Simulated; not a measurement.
# Trajectory cell Al45Sc3N48 of wurtzite AlN alloyed with ScN, uniform strain +0.3 %, part 3 of 3

unnamed code, PAW. The steps go on from the part before.

**4. HSE06 single point**

in.yaml

```yaml
crystal:
  lattice:
    - [9.491169, 0.000000, 0.000000]
    - [0.000000, 10.959457, 0.000000]
    - [0.000000, 0.000000, 9.922493]
  atoms:
    - { symbol: Al, position: [0.156011, 0.101469, 0.240167] }
    - { symbol: Al, position: [0.168637, 0.094298, 0.746317] }
    - { symbol: Al, position: [0.010038, 0.345770, 0.242968] }
    - { symbol: Al, position: [0.001210, 0.353982, 0.740008] }
    - { symbol: Al, position: [0.510526, 0.094488, 0.252299] }
    - { symbol: Al, position: [0.504340, 0.095149, 0.758160] }
    - { symbol: Al, position: [0.341336, 0.352153, 0.250501] }
    - { symbol: Al, position: [0.323633, 0.340745, 0.743054] }
    - { symbol: Al, position: [0.163163, 0.595461, 0.255754] }
    - { symbol: Al, position: [0.167665, 0.595812, 0.747813] }
    - { symbol: Al, position: [0.011846, 0.845095, 0.751560] }
    - { symbol: Al, position: [0.835510, 0.088692, 0.243795] }
    - { symbol: Al, position: [0.834832, 0.090220, 0.744317] }
    - { symbol: Al, position: [0.674974, 0.339247, 0.257420] }
    - { symbol: Al, position: [0.668222, 0.328728, 0.747495] }
    - { symbol: Al, position: [0.505268, 0.584314, 0.255362] }
    - { symbol: Al, position: [0.496921, 0.585336, 0.750622] }
    - { symbol: Al, position: [0.339236, 0.851661, 0.245722] }
    - { symbol: Al, position: [0.327386, 0.842965, 0.747491] }
    - { symbol: Al, position: [0.829560, 0.596885, 0.241310] }
    - { symbol: Al, position: [0.844111, 0.597767, 0.752882] }
    - { symbol: Al, position: [0.659607, 0.847970, 0.248364] }
    - { symbol: Al, position: [0.666114, 0.840019, 0.754758] }
    - { symbol: Al, position: [0.997500, 0.178619, 0.495153] }
    - { symbol: Al, position: [0.001038, 0.177572, 0.985458] }
    - { symbol: Al, position: [0.325302, 0.187197, 0.995441] }
    - { symbol: Al, position: [0.160871, 0.426984, 0.500784] }
    - { symbol: Al, position: [0.168695, 0.419967, 0.986460] }
    - { symbol: Al, position: [0.992377, 0.670576, 0.499986] }
    - { symbol: Al, position: [0.006700, 0.671669, 0.986095] }
    - { symbol: Al, position: [0.673482, 0.165933, 0.501426] }
    - { symbol: Al, position: [0.670136, 0.177233, 0.999803] }
    - { symbol: Al, position: [0.502631, 0.417096, 0.506444] }
    - { symbol: Al, position: [0.505973, 0.426003, 0.984213] }
    - { symbol: Al, position: [0.331078, 0.680637, 0.478669] }
    - { symbol: Al, position: [0.175171, 0.926901, 0.495573] }
    - { symbol: Al, position: [0.162054, 0.934357, 0.993864] }
    - { symbol: Al, position: [0.826289, 0.431426, 0.503260] }
    - { symbol: Al, position: [0.831060, 0.421639, 0.994392] }
    - { symbol: Al, position: [0.659315, 0.683959, 0.507080] }
    - { symbol: Al, position: [0.678713, 0.673796, 0.003716] }
    - { symbol: Al, position: [0.497020, 0.939642, 0.496602] }
    - { symbol: Al, position: [0.502661, 0.932397, 0.998500] }
    - { symbol: Al, position: [0.828031, 0.924670, 0.508248] }
    - { symbol: Al, position: [0.833167, 0.924358, 0.985711] }
    - { symbol: Sc, position: [0.001154, 0.849191, 0.234171] }
    - { symbol: Sc, position: [0.329090, 0.176544, 0.477856] }
    - { symbol: Sc, position: [0.339689, 0.670381, 0.992607] }
    - { symbol: N, position: [0.986893, 0.176378, 0.183881] }
    - { symbol: N, position: [0.007266, 0.181899, 0.695568] }
    - { symbol: N, position: [0.334900, 0.190389, 0.201078] }
    - { symbol: N, position: [0.329173, 0.169246, 0.691285] }
    - { symbol: N, position: [0.168727, 0.423789, 0.183084] }
    - { symbol: N, position: [0.171207, 0.427696, 0.695739] }
    - { symbol: N, position: [0.011501, 0.662547, 0.176388] }
    - { symbol: N, position: [0.006898, 0.675988, 0.694490] }
    - { symbol: N, position: [0.674374, 0.172949, 0.192446] }
    - { symbol: N, position: [0.674553, 0.166189, 0.683045] }
    - { symbol: N, position: [0.515177, 0.424401, 0.190182] }
    - { symbol: N, position: [0.508652, 0.416784, 0.702717] }
    - { symbol: N, position: [0.339433, 0.674121, 0.204190] }
    - { symbol: N, position: [0.337591, 0.676031, 0.694521] }
    - { symbol: N, position: [0.176096, 0.936913, 0.179053] }
    - { symbol: N, position: [0.167223, 0.922959, 0.686842] }
    - { symbol: N, position: [0.825377, 0.430171, 0.183969] }
    - { symbol: N, position: [0.826796, 0.436350, 0.699045] }
    - { symbol: N, position: [0.672451, 0.682681, 0.191324] }
    - { symbol: N, position: [0.673261, 0.678433, 0.689915] }
    - { symbol: N, position: [0.499544, 0.929997, 0.195693] }
    - { symbol: N, position: [0.500292, 0.933097, 0.689259] }
    - { symbol: N, position: [0.817090, 0.932136, 0.186922] }
    - { symbol: N, position: [0.834167, 0.912629, 0.705449] }
    - { symbol: N, position: [0.144078, 0.086607, 0.438210] }
    - { symbol: N, position: [0.179984, 0.101458, 0.938229] }
    - { symbol: N, position: [0.999863, 0.348464, 0.440508] }
    - { symbol: N, position: [0.994386, 0.336211, 0.929655] }
    - { symbol: N, position: [0.510825, 0.095293, 0.423849] }
    - { symbol: N, position: [0.493570, 0.100591, 0.952934] }
    - { symbol: N, position: [0.328653, 0.355997, 0.449953] }
    - { symbol: N, position: [0.344502, 0.338961, 0.930793] }
    - { symbol: N, position: [0.157185, 0.588274, 0.440279] }
    - { symbol: N, position: [0.166991, 0.582810, 0.934967] }
    - { symbol: N, position: [0.996851, 0.838080, 0.450164] }
    - { symbol: N, position: [0.001125, 0.850727, 0.944812] }
    - { symbol: N, position: [0.827477, 0.088083, 0.446763] }
    - { symbol: N, position: [0.830756, 0.096418, 0.941480] }
    - { symbol: N, position: [0.682419, 0.339360, 0.444948] }
    - { symbol: N, position: [0.670512, 0.337276, 0.933734] }
    - { symbol: N, position: [0.487486, 0.592161, 0.457845] }
    - { symbol: N, position: [0.514916, 0.586565, 0.943130] }
    - { symbol: N, position: [0.341108, 0.853207, 0.431435] }
    - { symbol: N, position: [0.323557, 0.855968, 0.930929] }
    - { symbol: N, position: [0.822271, 0.600908, 0.434756] }
    - { symbol: N, position: [0.832022, 0.589342, 0.936887] }
    - { symbol: N, position: [0.658225, 0.843338, 0.450772] }
    - { symbol: N, position: [0.654756, 0.835804, 0.947019] }
kpoints:
  mp_grid: { grid: [1, 1, 1] }
hamiltonian:
  xc: hse06
scf:
  occupations: { method: fermi_dirac, width: 0.01 }
output:
  forces: true
  eigenvalues: true
  populations: true
  eigenstates: { kpoints: [[0, 0, 0]], e_range: [-6.0, 6.0], localisation: true }
```

The run is started by

```bash
> dft run in.yaml --threads 2 --pin off --max-ram 20900MiB --runs-dir r --events-out ev --progress --plain --backend cuda --devices 0, --max-vram 18GiB
```

Standard output:

```text
Pseudopotentials: kind: paw
Functional definition: HSE06
  parameter a = 0.25
  parameter omega = 0.11/bohr
  exchange = pbe_x - a*pbe_x_sr(omega) + a*exact_x_sr(omega)
  correlation = pbe_c
Crystal: 96 atoms, lattice volume = 1032.118 Å³
Basis set: ecut = 420 eV, 20159 PW (Γ), exchange–correlation on 128×150×144 points (8 copies of the dense FFT grid, shifted against one another)
Bands: 300, of which v1, the nominal top of the filled ones, is band 204 counted from 1 (203 counted from 0)
Symmetry: 1 space group operations
Space group: P1 (ITA 1), of the structure as read, at distance tolerance 1.0e-4 Å
k-points: 1
Non-local potential: Al, projectors of the file, l = 0: 2, l = 1: 2, l = 2: 1
Non-local potential: Sc, projectors of the file, l = 0: 3, l = 1: 2, l = 2: 3, l = 3: 1
Non-local potential: N, projectors of the file, l = 0: 2, l = 1: 2, l = 2: 1
PAW form: soft (Blöchl's): semilocal exchange-correlation on the pseudo side does not see the compensation charge
PAW frozen core: Al, regenerated for the run's functional, and the local potential with it (the file was generated under x = pbe(κ = 0.804, μ = 0.2195149727645171), c = pbe(β = 0.06672455060314922))
PAW frozen core: Sc, regenerated for the run's functional, and the local potential with it (the file was generated under x = pbe(κ = 0.804, μ = 0.2195149727645171), c = pbe(β = 0.06672455060314922))
PAW frozen core: N, regenerated for the run's functional, and the local potential with it (the file was generated under x = pbe(κ = 0.804, μ = 0.2195149727645171), c = pbe(β = 0.06672455060314922))
PAW one-centre angular grid: Al, 110 points (default); XC on 64 Gauss nodes
PAW one-centre angular grid: Sc, 590 points (default); XC on 64 Gauss nodes
PAW one-centre angular grid: N, 110 points (default); XC on 64 Gauss nodes
Initial density: superposition of atomic densities (neutral atoms: chi_scale 0, normalization atom), corrected by the library's trained network
Initial wavefunctions: pseudopotential atomic-orbital guess
Functional: x = pbe(κ = 0.804, μ = 0.2195149727645171), c = pbe(β = 0.06672455060314922), warm-up for x = pbe(κ = 0.804, μ = 0.2195149727645171) + 0.25 (exact − pbe) at short range (hse, ω = 0.20786987370883472 Å⁻¹), c = pbe(β = 0.06672455060314922); HSE06 as pw.x's `hse` composes it (authors' and Libxc's form: `xc: wpbeh`)
SCF iter   1: F=—  HF=-49150.177310 eV  |F-HF|=—  |Δ(HF+E_count)|=         —  Δρ=2.60e-3  dr2=7.93e-2  ethr=1.77e-3  ⟨swp⟩=20.0  Hψ=1705  notcnv=1
preconditioner: auto → none  [insulator: Δε(μ)=3.666 eV  Ē_g=12.336 eV  σ=0.010 eV  W_gap=1.00  n_scr=224 (ndim 8)  ℏωp=22.6 eV  f_vac=0.000  D(μ)=0.00/eV (n_scr^D=0)]
SCF iter   2: F=—  HF=-49150.190368 eV  |F-HF|=—  |Δ(HF+E_count)|=   1.31e-2  Δρ=1.04e-3  dr2=8.15e-3  ethr=1.94e-5  ⟨swp⟩=8.0  Hψ=1116  notcnv=0  defer=23
SCF iter   3: F=-49150.191521 eV  HF=-49150.191563 eV  |F-HF|=4.28e-5  |Δ(HF+E_count)|=   1.20e-3  Δρ=3.61e-4  dr2=9.73e-4  ethr=2.00e-6  ⟨swp⟩=7.0  Hψ=860  notcnv=0  defer=24
SCF 1 stopped early in 3 iterations: F = -49150.191521 eV  dr2 = 9.73e-4
Initial density: handed on by an earlier stage of this run
Initial wavefunctions: those handed on with the density
Functional: x = pbe(κ = 0.804, μ = 0.2195149727645171) + 0.25 (exact − pbe) at short range (hse, ω = 0.20786987370883472 Å⁻¹), c = pbe(β = 0.06672455060314922); HSE06 as pw.x's `hse` composes it (authors' and Libxc's form: `xc: wpbeh`)
Exchange kernel: α = 0.2500, screened, ω = 0.2079 Å⁻¹, Wigner–Seitz truncation, v(0) = 908.5198 eV·Å³, q-mesh 1×1×1, nearest image of the exchange supercell L = 9.49 Å, pair-density grid 45×54×48, without the augmentation charges, whose exchange is taken in its separable form (sized by the pseudopotential files, 64×75×72 at the most), smooth part of the exact exchange by density-matrix convolution [...]
Frozen-core exchange: fock
SCF iter   1: F=—  HF=-49171.403408 eV  |F-HF|=—  |Δ(HF+E_count)|=         —  Δρ=7.61e-3  dr2=6.67e-1  ethr=2.38e-6  ⟨swp⟩=14.0  Hψ=1837  notcnv=0
preconditioner: auto → none  [insulator: Δε(μ)=4.940 eV  Ē_g=14.367 eV  σ=0.010 eV  W_gap=1.00  n_scr=224 (ndim 8)  ℏωp=22.6 eV  f_vac=0.000  D(μ)=0.00/eV (n_scr^D=0)]
SCF iter   2: F=—  HF=-49171.226711 eV  |F-HF|=—  |Δ(HF+E_count)|=   1.77e-1  Δρ=4.10e-3  dr2=2.28e-1  ethr=2.38e-6  ⟨swp⟩=10.0  Hψ=1396  notcnv=0  defer=1
SCF iter   3: F=—  HF=-49171.180724 eV  |F-HF|=—  |Δ(HF+E_count)|=   4.60e-2  Δρ=1.84e-3  dr2=4.01e-2  ethr=2.38e-6  ⟨swp⟩=6.0  Hψ=1210  notcnv=0
SCF iter   4: F=—  HF=-49171.326885 eV  |F-HF|=—  |Δ(HF+E_count)|=   1.46e-1  Δρ=1.22e-3  dr2=1.46e-2  ethr=2.38e-6  ⟨swp⟩=7.0  Hψ=1188  notcnv=0
SCF iter   5: F=—  HF=-49171.322564 eV  |F-HF|=—  |Δ(HF+E_count)|=   4.32e-3  Δρ=4.13e-4  dr2=1.76e-3  ethr=2.38e-6  ⟨swp⟩=5.0  Hψ=830  notcnv=0
iter 6 solved again at ethr=1.48e-8 eV; its pass at ethr=3.05e-7 eV (dr2=6.03e-5 eV) is discarded
SCF iter   6: F=—  HF=-49171.322215 eV  |F-HF|=—  |Δ(HF+E_count)|=   3.49e-4  Δρ=1.04e-4  dr2=2.16e-4  ethr=1.48e-8  ⟨swp⟩=4.0  Hψ=1184  notcnv=0
SCF iter   7: F=—  HF=-49171.323767 eV  |F-HF|=—  |Δ(HF+E_count)|=   1.55e-3  Δρ=1.07e-4  dr2=1.46e-4  ethr=1.48e-8  ⟨swp⟩=8.0  Hψ=1009  notcnv=0
SCF iter   8: F=-49171.323731 eV  HF=-49171.323734 eV  |F-HF|=3.36e-6  |Δ(HF+E_count)|=   3.28e-5  Δρ=1.80e-5  dr2=6.89e-6  ethr=1.48e-8  ⟨swp⟩=4.0  Hψ=648  notcnv=0
SCF 2 stopped early in 8 iterations: F = -49171.323731 eV  dr2 = 6.89e-6
  Residual-converged pass: ⟨swp⟩=4.0  Hψ=713  notcnv=0  max |occ|·‖R‖ = 6.4e-6 eV (tolerance 6.7e-6 eV)  dr2=7.32e-6  dr2_onsite=4.14e-7  max |Δocc| = 0.0e0
[... from here the SCF cycle lines were not kept, up to the last twenty ...]
hybrid outer 1: dexx = +1.648e-1 eV, tail = 1.13e-4 eV
SCF iter   1: F=—  HF=-49171.323061 eV  |F-HF|=—  |Δ(HF+E_count)|=         —  Δρ=2.06e-5  dr2=3.11e-6  ethr=1.38e-7  ⟨swp⟩=19.0  Hψ=937  notcnv=0
preconditioner: auto → none  [insulator: Δε(μ)=4.965 eV  Ē_g=14.311 eV  σ=0.010 eV  W_gap=1.00  n_scr=224 (ndim 8)  ℏωp=22.6 eV  f_vac=0.000  D(μ)=0.00/eV (n_scr^D=0)]
SCF iter   2: F=—  HF=-49171.323062 eV  |F-HF|=—  |Δ(HF+E_count)|=   1.02e-6  Δρ=1.09e-5  dr2=5.80e-7  ethr=5.47e-10  ⟨swp⟩=6.0  Hψ=731  notcnv=0
SCF iter   3: F=—  HF=-49171.323063 eV  |F-HF|=—  |Δ(HF+E_count)|=   1.43e-6  Δρ=5.93e-6  dr2=4.16e-7  ethr=1.05e-10  ⟨swp⟩=9.0  Hψ=997  notcnv=0  defer=15
SCF iter   4: F=—  HF=-49171.323063 eV  |F-HF|=—  |Δ(HF+E_count)|=   7.06e-8  Δρ=2.21e-6  dr2=8.36e-8  ethr=9.95e-11  ⟨swp⟩=7.0  Hψ=673  notcnv=0  defer=7
SCF iter   5: F=-49171.323063 eV  HF=-49171.323063 eV  |F-HF|=4.53e-9  |Δ(HF+E_count)|=   2.08e-8  Δρ=6.43e-7  dr2=6.12e-9  ethr=1.81e-11  ⟨swp⟩=5.0  Hψ=647  notcnv=0  defer=7
SCF 3 converged in 5 iterations: F = -49171.323063 eV  dr2 = 6.12e-9
  Residual-converged pass: ⟨swp⟩=2.0  Hψ=504  notcnv=0  max |occ|·‖R‖ = 2.6e-6 eV (tolerance 3.3e-6 eV)  dr2=5.95e-9  dr2_onsite=7.41e-10  max |Δocc| = 0.0e0
hybrid outer 2: dexx = +1.488e-6 eV, tail = 2.48e-8 eV, Δε = 1.59e-3 eV (about 2.63e-5 eV left of the loop's levels), ΔF = 6.17e-3 eV/Å (tail 3.96e-4)
NSCF: frozen V_eff on 1 k-points
hybrid SCF converged: 2 outer / 13 inner (+3 warm-up), last move |dexx| = 1.49e-6 eV, tail = 2.48e-8 eV
Stability not checked: this state was not tested for a lower state beside it, because the functional holds exact exchange (a hybrid, or Hartree-Fock), whose exchange loop this test does not read (fock_operator; see scf.lower_state_search)
Free energy (F): -49171.323064 eV
Harris-Foulkes:  -49171.323064 eV  (|F-HF|=4.53e-9)
Internal energy: -49171.323064 eV  (E = F + TS)
E sigma→0 (E₀):  -49171.323064 eV
Fermi energy:    8.987136 eV
--- Per-component energies (eV) ---
  E_band       = -379.399798
  E_kinetic    = 8373.917722
  E_local      = -14107.189706  (includes V_loc(G=0)·N_el)
  E_nonlocal   = 2805.667076
  E_hartree    = 5041.395766
  E_xc         = -4115.776113
  E_vxc        = -4406.598264  (∫ρ·V_xc dr)
  E_exx        = -947.349345  (= α·E_x^exact, valence–valence)
  E_paw        = -30056.224962  (= ΣΔE_a)
  E_vpaw       = -1233.293544  (= ΣTr[D̂ρ^β])
  E_aug_tail   = 0.004661  (compensation charges beyond the density's cutoff)
  E_ewald      = -16162.199161
  E_core_change = -3.568971  (= ΣΔE_core)
  E_smearing   = -0.000000  (= −TS)
  E_closure    = -0.000031  (closes the sum)
  Σ components = -49171.323064   (vs F -49171.323064, Δ=0.00e0)
--- Forces (eV/Å), atoms counted from 1 ---
  atom   1  Al     1.14425331    -0.38378861     0.33130864
  atom   2  Al     0.01105720    -0.41506372     0.01335125
  atom   3  Al    -2.24053024     0.10082989     0.05670002
  atom   4  Al    -0.97644491    -1.32247822     0.81987141
  atom   5  Al    -0.63168324     0.47973495    -4.08144823
  atom   6  Al    -1.23717667    -0.45535158    -0.48360184
  atom   7  Al    -0.42026331     0.45188492    -0.30127455
  atom   8  Al     2.45970833    -1.16872357     0.02778876
  atom   9  Al     0.99444705    -1.29642946    -1.58436392
  atom  10  Al     1.06334009    -0.48046275    -0.59374919
  atom  11  Al    -1.50939040    -0.73559998    -0.85620132
  atom  12  Al    -1.30621599     0.74387953     0.93474515
  atom  13  Al     1.11319907    -0.31703213     0.81369976
  atom  14  Al     0.13559272    -0.07651535    -1.48381914
  atom  15  Al     0.80903637     1.62013861     0.07935134
  atom  16  Al     0.32107709     1.30621061     0.24248221
  atom  17  Al     1.92257647     0.81091004    -0.90698350
  atom  18  Al    -0.70014763    -0.70170516    -0.74032843
  atom  19  Al     1.69491785     0.43135005    -0.46202422
  atom  20  Al     1.25314434    -0.82146150     0.51497691
  atom  21  Al    -2.20429765     0.04184115    -0.79014718
  atom  22  Al     0.59874533    -0.64150855     0.93867537
  atom  23  Al    -1.20691096    -0.35902721    -0.63654579
  atom  24  Al    -1.18067508    -0.05399028     0.98349599
  atom  25  Al    -0.35733950    -0.40392768     0.60191636
  atom  26  Al     2.55493179    -1.03336229     1.77723772
  atom  27  Al     0.54944339     0.64584323     0.22431671
  atom  28  Al    -0.43824396    -0.20334500     0.78826376
  atom  29  Al    -0.01986837     1.18461268    -0.20836648
  atom  30  Al    -0.57654274    -0.43391966     1.15171457
  atom  31  Al    -0.91985659     1.51405196    -1.43571254
  atom  32  Al    -0.68961438     0.10945473     0.89202953
  atom  33  Al     0.34262485     1.68692765     0.38839338
  atom  34  Al     0.86354723    -1.46012419     1.27046730
  atom  35  Al    -0.83085112     0.02913365     1.62743928
  atom  36  Al    -2.34053100    -0.72850742     0.08549535
  atom  37  Al     2.00848093     0.48657645    -0.20013445
  atom  38  Al     1.34712986     1.07072508    -0.01139639
  atom  39  Al     0.20857112     0.16673208    -0.09240332
  atom  40  Al    -0.03919693    -1.08205414    -0.75224471
  atom  41  Al    -1.39520780    -0.09589473    -0.48517485
  atom  42  Al     1.27286280    -1.66995939     0.66336996
  atom  43  Al    -1.62515424    -0.12413617     0.36205898
  atom  44  Al     0.60450150    -1.11160667    -0.39628325
  atom  45  Al    -1.85743874     0.96170420     1.17023808
  atom  46  Sc    -0.59217907    -1.58508191     1.17727116
  atom  47  Sc    -0.36224964    -0.41717668     0.86344736
  atom  48  Sc    -0.31187430     2.00631208     0.71170967
  atom  49  N      2.09332078     0.73070126    -0.09944877
  atom  50  N     -1.27332948    -0.54653903    -1.11582174
  atom  51  N     -0.56473130    -1.60075004    -0.11610012
  atom  52  N      1.50164184     1.14212109    -0.10587074
  atom  53  N      1.03470545     0.42884375     0.19378782
  atom  54  N     -1.26842162     0.78254113    -1.15016656
  atom  55  N     -1.83001097     0.90843688     0.17166126
  atom  56  N     -0.24399459     0.20039135     0.12666654
  atom  57  N     -0.53928588     1.00309490    -0.08352467
  atom  58  N     -1.20807591     0.63169015     1.70563622
  atom  59  N     -1.38896718    -0.08080874     0.17534714
  atom  60  N     -1.62291730     0.06201379    -1.49200235
  atom  61  N     -0.41787265     0.34903549     0.76690940
  atom  62  N     -0.77414539     0.06348695    -0.23719245
  atom  63  N      0.81682206     0.63786581     0.77572657
  atom  64  N      0.25232390     1.18089863     0.04844419
  atom  65  N      1.52017621    -0.56866998     0.67135538
  atom  66  N      1.14724059    -1.64318378    -1.57367353
  atom  67  N     -1.19174313    -0.41288465     0.30400288
  atom  68  N     -0.62413855    -0.59128212     1.47408505
  atom  69  N      0.15004732     0.33441361    -1.34279234
  atom  70  N     -0.08728397    -0.40011864     0.54351361
  atom  71  N      0.37709119    -0.50250167    -1.14428748
  atom  72  N      0.60523394     2.14356544    -0.61660275
  atom  73  N      0.87917721    -0.05973655    -1.48533119
  atom  74  N     -3.55118740    -1.06472432    -0.18862744
  atom  75  N     -0.41714288    -0.66603444    -0.03115867
  atom  76  N      1.07329903     1.66530371     0.81983735
  atom  77  N      0.70776103    -0.30139470     3.90383992
  atom  78  N      1.49469537    -0.44279475    -1.10361950
  atom  79  N      0.86975093     0.59082353    -1.38517774
  atom  80  N     -1.69810474     1.93824915     0.58204113
  atom  81  N      0.36696052     1.12575213     0.69646692
  atom  82  N     -1.30548246    -0.00588053    -0.59086987
  atom  83  N      0.52220544     0.45016970    -0.21803479
  atom  84  N      0.17716930    -1.46902733    -0.31232093
  atom  85  N      2.02028195    -0.28736911    -0.73984740
  atom  86  N      0.60091381    -1.27845460    -1.26390484
  atom  87  N     -2.70980687    -0.67245643     0.45293037
  atom  88  N     -0.17976622    -0.14471954     0.65303002
  atom  89  N      2.67522987    -1.14908767    -1.72173985
  atom  90  N      0.86689759    -0.10650795    -0.98797839
  atom  91  N     -1.28946345    -0.51069165     1.19792293
  atom  92  N      1.13677180    -0.10014194     1.26875633
  atom  93  N      0.58292692    -1.09405558     0.71192877
  atom  94  N      1.42421320     0.73797155     0.91114595
  atom  95  N      0.42483280     1.24882005    -1.28403372
  atom  96  N      1.56077106     1.07271508    -0.77383043
  max |Σ_I F_I| component: 6.90e-4 eV/Å
--- Band table (eV) ---
  k-point 0: bands = [... 192 lower levels ..., "5.8875", "5.9124", "5.9238", "5.9467", "6.0032", "6.0215", "6.0704", "6.1253", "6.1471", "6.1692", "6.2105", "6.5045", "11.4698", "11.9970", "12.0413", "12.2339", "12.4338", "12.5133", "12.5422", "12.5970", "12.6876", "12.7315", "12.8382", "12.8920", ... 84 higher levels ...]
--- Löwdin populations: 96 sites ---
  site symbol       q [e]
     0     Al      1.9381
     1     Al      1.8794
[... 94 atoms left out ...]
  spilling = 0.008440 (of n_electrons = 408.000000)
```


At the Γ point alone the filled levels end at 6.504 eV and the empty ones begin at 11.470 eV, a spacing of 4.97 eV.

Frontier states and how far they spread:

```csv
level (eV),spin,filling,atoms sharing it,main element,its share,largest atom
-0.48,both,2.00,36.6,N,0.85,–
-0.43,both,2.00,30.4,N,0.85,–
-0.38,both,2.00,26.0,N,0.85,N95 (0.12)
-0.36,both,2.00,35.7,N,0.85,–
-0.34,both,2.00,17.4,N,0.84,N83 (0.20)
-0.29,both,2.00,30.2,N,0.85,–
0.00,both,2.00,48.8,N,0.87,–
4.97,both,0.00,90.6,N,0.53,–
```

**5. Summary of results**

What follows sums up all 3 parts.

```
level         time  top filled to lowest empty (eV)
  PBE  7.3 s (GPU)                             3.65
HSE06   47 s (GPU)                             4.97
```

| quantity | value |
| --- | --- |
| length | 240 steps of 2.5 fs |
| mean temperature of the first stage | 590 K |
| temperature at the last sample | 575 K (thermostat's target 600 K) |
| median shift | Al 0.15, N 0.16, Sc 0.21 Å |

**Reading.** Over 0.60 ps the largest median shift, of Sc, is 0.21 Å, against 2.0 Å between neighbours at the start, so its atoms mostly kept their sites. At the same k points, PBE gives a spacing 1.32 eV smaller than the 4.97 eV of HSE06. With one k point the spacing samples only the states that fold onto it, so it can exceed the gap over the zone.

Time and hardware: 3 timed runs behind this (inputs of 96 atoms) took 7.3 s to 9.6 min of wall time each, on one NVIDIA H100 GPU, with 2 threads of AMD EPYC 7R13. Of these: PBE single point, 7.3 s; HSE06 single point, 47 s. The times give a sense of scale, and aren't a controlled comparison. The hosts were shared with other jobs. The unnamed code was a development build.
